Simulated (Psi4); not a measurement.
**CH3Cl2Pb− (SMILES [CH3][Pb-]([Cl])[Cl]): M06-2X/def2-SVP (core potential)**

What is the energy change on altering one bond length of CH3Cl2Pb− at M06-2X/def2-SVP (core potential)? 

Program for the calculation: Psi4 1.11.

4 further runs of the same task are left out: 4 set aside as unsound or not needed.

## (1) The system as given

CH3Cl2Pb− has 7 atoms, charge -1, and is taken as a singlet. As SMILES, `[CH3][Pb-]([Cl])[Cl]`. The shape comes from GFN2-xTB, which is rough for such elements, and wasn't checked as a minimum.

Bond lengths: C1–Pb2 2.401 Å, Pb2–Cl3 2.608 Å, Pb2–Cl4 2.609 Å, C1–H5 1.091 Å, C1–H6 1.085 Å, C1–H7 1.085 Å. Angles: C1–Pb2–Cl3 96.4°, C1–Pb2–Cl4 96.3°, Cl3–Pb2–Cl4 107.3°, Pb2–C1–H5 109.8°, Pb2–C1–H6 112.2°, Pb2–C1–H7 112.6°, H5–C1–H6 107.4°, H5–C1–H7 107.3°, H6–C1–H7 107.3°.

## (2) Energy and forces at M06-2X/def2-SVP (core potential)

ch3cl2pb.py reads:

```python
import psi4

psi4.set_memory(1600000000)
psi4.set_num_threads(1)
psi4.core.set_output_file('psi4.out', False)

m = psi4.geometry("""
-1 1
C     -1.033460    -0.001700    -0.010310
Pb     1.161720     0.001720    -0.982990
Cl     2.046150    -2.096670     0.289000
Cl     2.035410     2.105320     0.288230
H     -1.782520    -0.144760    -0.789970
H     -1.261030     0.933400     0.491200
H     -1.166290    -0.797300     0.714840
symmetry c1
""")

options = {'basis': 'def2-SVP', 'reference': 'rks', 'puream': True, 'e_convergence': 1e-09, 'd_convergence': 1e-08, 'scf_type': 'pk', 'dft_radial_points': 99, 'dft_spherical_points': 590}
psi4.set_options(options)

energy_value, wavefunction = psi4.gradient('m06-2x', return_wfn=True)
psi4.oeprop(wavefunction, 'WIBERG_LOWDIN_INDICES', 'MAYER_INDICES', 'DIPOLE', title='M06-2X')
print('gradient / Eh bohr^-1')
print(energy_value.np.round(6))
print(f'energy = {wavefunction.energy():.10f} Eh')
```

Run with:

```sh
$ python ch3cl2pb.py
```

psi4.out:

```text
[...]
    !!!  WARNING: ECP capability is in beta. Please check occupations closely.  !!!
[...]
  Running in c1 symmetry.
[...]
  Nuclear repulsion =  280.760176860562240
[...]
  Multiplicity = 1
[...]
  Nalpha       = 33
  Nbeta        = 33
[...]
    Number of basis functions: 91
[...]
   @RKS iter   1: -1152.54294265560975   -1.77367e+00   8.00733e-03 DIIS/ADIIS
[...]
   @RKS iter  12: -1152.84681766019071   -7.04858e-12   4.21983e-09 DIIS
[...]
    Orbital Energies [Eh]
    ---------------------
    Doubly Occupied:
       1A   -102.393887     2A   -102.393712     3A    -10.367675
       4A     -9.561658     5A     -9.561483     6A     -7.286400
       7A     -7.286229     8A     -7.283941     9A     -7.283768
      10A     -7.283668    11A     -7.283489    12A     -5.524204
      13A     -3.325402    14A     -3.325270    15A     -3.318323
      16A     -0.778066    17A     -0.772484    18A     -0.769042
      19A     -0.764906    20A     -0.764863    21A     -0.662992
      22A     -0.652638    23A     -0.587893    24A     -0.367499
      25A     -0.293077    26A     -0.289916    27A     -0.195994
      28A     -0.181405    29A     -0.173780    30A     -0.162178
      31A     -0.159539    32A     -0.152280    33A     -0.096628
[...]
  @RKS Final Energy: -1152.84681766019071
   => Energetics <=
    Nuclear Repulsion Energy =            280.7601768605622397
    One-Electron Energy =               -2233.9972233469165985
    Two-Electron Energy =                 838.2523879422399204
    DFT Exchange-Correlation Energy =     -37.8621591160762847
    Empirical Dispersion Energy =           0.0000000000000000
    VV10 Nonlocal Energy =                  0.0000000000000000
    Total Energy =                      -1152.8468176601907089
[...]
  -Total Gradient:
     Atom            X                  Y                   Z
    ------   -----------------  -----------------  -----------------
       1       -0.010121708553    -0.000016333561     0.004338933664
       2        0.009967598198    -0.000036543212     0.008921514535
       3       -0.000740605891     0.001968837186    -0.004351754442
       4       -0.000738578859    -0.001972423899    -0.004302577625
       5        0.004693597727     0.001406116953     0.008562421087
       6       -0.001076128134    -0.011119000326    -0.004161823326
       7       -0.002209012806     0.009757679264    -0.006887350651
[...]
 Multipole Moments:
 ------------------------------------------------------------------------------------
     Multipole            Electronic (a.u.)      Nuclear  (a.u.)        Total (a.u.)
 ------------------------------------------------------------------------------------
 L = 1.  Multiply by 2.5417464519 to convert [e a0] to [Debye]
 Dipole X            :         -6.2471869            5.5674189           -0.6797680
 Dipole Y            :         -0.0535172            0.0491352           -0.0043820
 Dipole Z            :        -57.3134509           55.4820961           -1.8313548
 Magnitude           :                                                    1.9534493
[...]
```

Standard output:

```text
gradient / Eh bohr^-1
[[-1.0122e-02 -1.6000e-05  4.3390e-03]
 [ 9.9680e-03 -3.7000e-05  8.9220e-03]
 [-7.4100e-04  1.9690e-03 -4.3520e-03]
 [-7.3900e-04 -1.9720e-03 -4.3030e-03]
 [ 4.6940e-03  1.4060e-03  8.5620e-03]
 [-1.0760e-03 -1.1119e-02 -4.1620e-03]
 [-2.2090e-03  9.7580e-03 -6.8870e-03]]
energy = -1152.8468176602 Eh
```

It took 24 s on 1 thread of Intel Xeon 6975P-C (Granite Rapids), shared host; peak memory 0.95 GiB.

## (3) The distorted shape: a single-point energy at M06-2X/def2-SVP (core potential)

input.inp reads:

```
memory 1600 MB

molecule m {
  -1 1
  C     -0.927192     0.634802    -0.590450
  Pb     1.267988     0.638222    -1.563130
  Cl     2.152418    -1.460168    -0.291140
  Cl     2.141678     2.741822    -0.291910
  H     -1.676252     0.491742    -1.370110
  H     -1.154762     1.569902    -0.088940
  H     -1.166290    -0.797300     0.714840
  symmetry c1
  no_reorient
  no_com
}

set puream true
set e_convergence 1e-09
set d_convergence 1e-08
set scf_type pk
set dft_radial_points 99
set dft_spherical_points 590

result, w = energy('m06-2x/def2-SVP', return_wfn=True)
oeprop(w, 'LOWDIN_CHARGES', 'MAYER_INDICES', 'MULLIKEN_CHARGES', title='M06-2X')
print_variables()
```

Run with:

```sh
$ psi4 -n 1 input.inp input.out
```

input.out, cut to the lines that bear on the results:

```text
[...]
    !!!  WARNING: ECP capability is in beta. Please check occupations closely.  !!!
[...]
  Running in c1 symmetry.
[...]
  Nuclear repulsion =  278.309090631606807
[...]
  Multiplicity = 1
[...]
  Nalpha       = 33
  Nbeta        = 33
[...]
    Number of basis functions: 91
[...]
   @RKS iter   1: -1152.35268761964471   -1.78346e+00   8.26038e-03 DIIS/ADIIS
[...]
   @RKS iter  13: -1152.72421283579729   -2.27374e-13   5.58352e-09 DIIS
[...]
  @RKS Final Energy: -1152.72421283579729
   => Energetics <=
    Nuclear Repulsion Energy =            278.3090906316068072
    One-Electron Energy =               -2228.5813499366608994
    Two-Electron Energy =                 835.3327401657879818
    DFT Exchange-Correlation Energy =     -37.7846936965311428
    Empirical Dispersion Energy =           0.0000000000000000
    VV10 Nonlocal Energy =                  0.0000000000000000
    Total Energy =                      -1152.7242128357972888
[...]
 Multipole Moments:
 ------------------------------------------------------------------------------------
     Multipole            Electronic (a.u.)      Nuclear  (a.u.)        Total (a.u.)
 ------------------------------------------------------------------------------------
 L = 1.  Multiply by 2.5417464519 to convert [e a0] to [Debye]
 Dipole X            :       -175.5327050          172.5979694           -2.9347357
 Dipole Y            :        -78.1013056           77.2938766           -0.8074290
 Dipole Z            :         91.8204378          -91.8172949            0.0031429
 Magnitude           :                                                    3.0437846
[...]
  Mulliken Charges: (a.u.)
   Center  Symbol    Alpha    Beta     Spin     Total
       1     C     3.20786  3.20786  0.00000 -0.41571
       2    PB    10.71352 10.71352  0.00000  0.57296
       3    CL     8.77594  8.77594  0.00000 -0.55187
       4    CL     8.78192  8.78192  0.00000 -0.56385
       5     H     0.48916  0.48916  0.00000  0.02168
       6     H     0.47644  0.47644  0.00000  0.04713
       7     H     0.55517  0.55517  0.00000 -0.11034
   Total alpha = 33.00000, Total beta = 33.00000, Total charge = -1.00000
  Lowdin Charges: (a.u.)
[...]
```

Wall time 19 s (1 thread of Intel Xeon 6975P-C (Granite Rapids), shared host); peak memory 0.94 GiB.

## (4) Results

Level: M06-2X/def2-SVP (core potential).

```
                                                              quantity           value
                                             first shape: total energy  -1152.84682 Eh
                                              first shape: HOMO energy        -2.63 eV
                                              first shape: LUMO energy         4.60 eV
    first shape: HOMO–LUMO gap (to an unbound level, set by the basis)         7.23 eV
                                         distorted shape: total energy  -1152.72421 Eh
                                          distorted shape: HOMO energy        -2.90 eV
                                          distorted shape: LUMO energy         3.43 eV
distorted shape: HOMO–LUMO gap (to an unbound level, set by the basis)         6.33 eV
     energy change with the C1–H7 bond stretched from 1.085 to 1.952 Å        3.336 eV
```

**Reading.** With the C1–H7 bond stretched from 1.085 to 1.952 Å the energy rises by 3.34 eV (322 kJ/mol). The first shape isn't relaxed at this level, so the change isn't measured from a minimum.
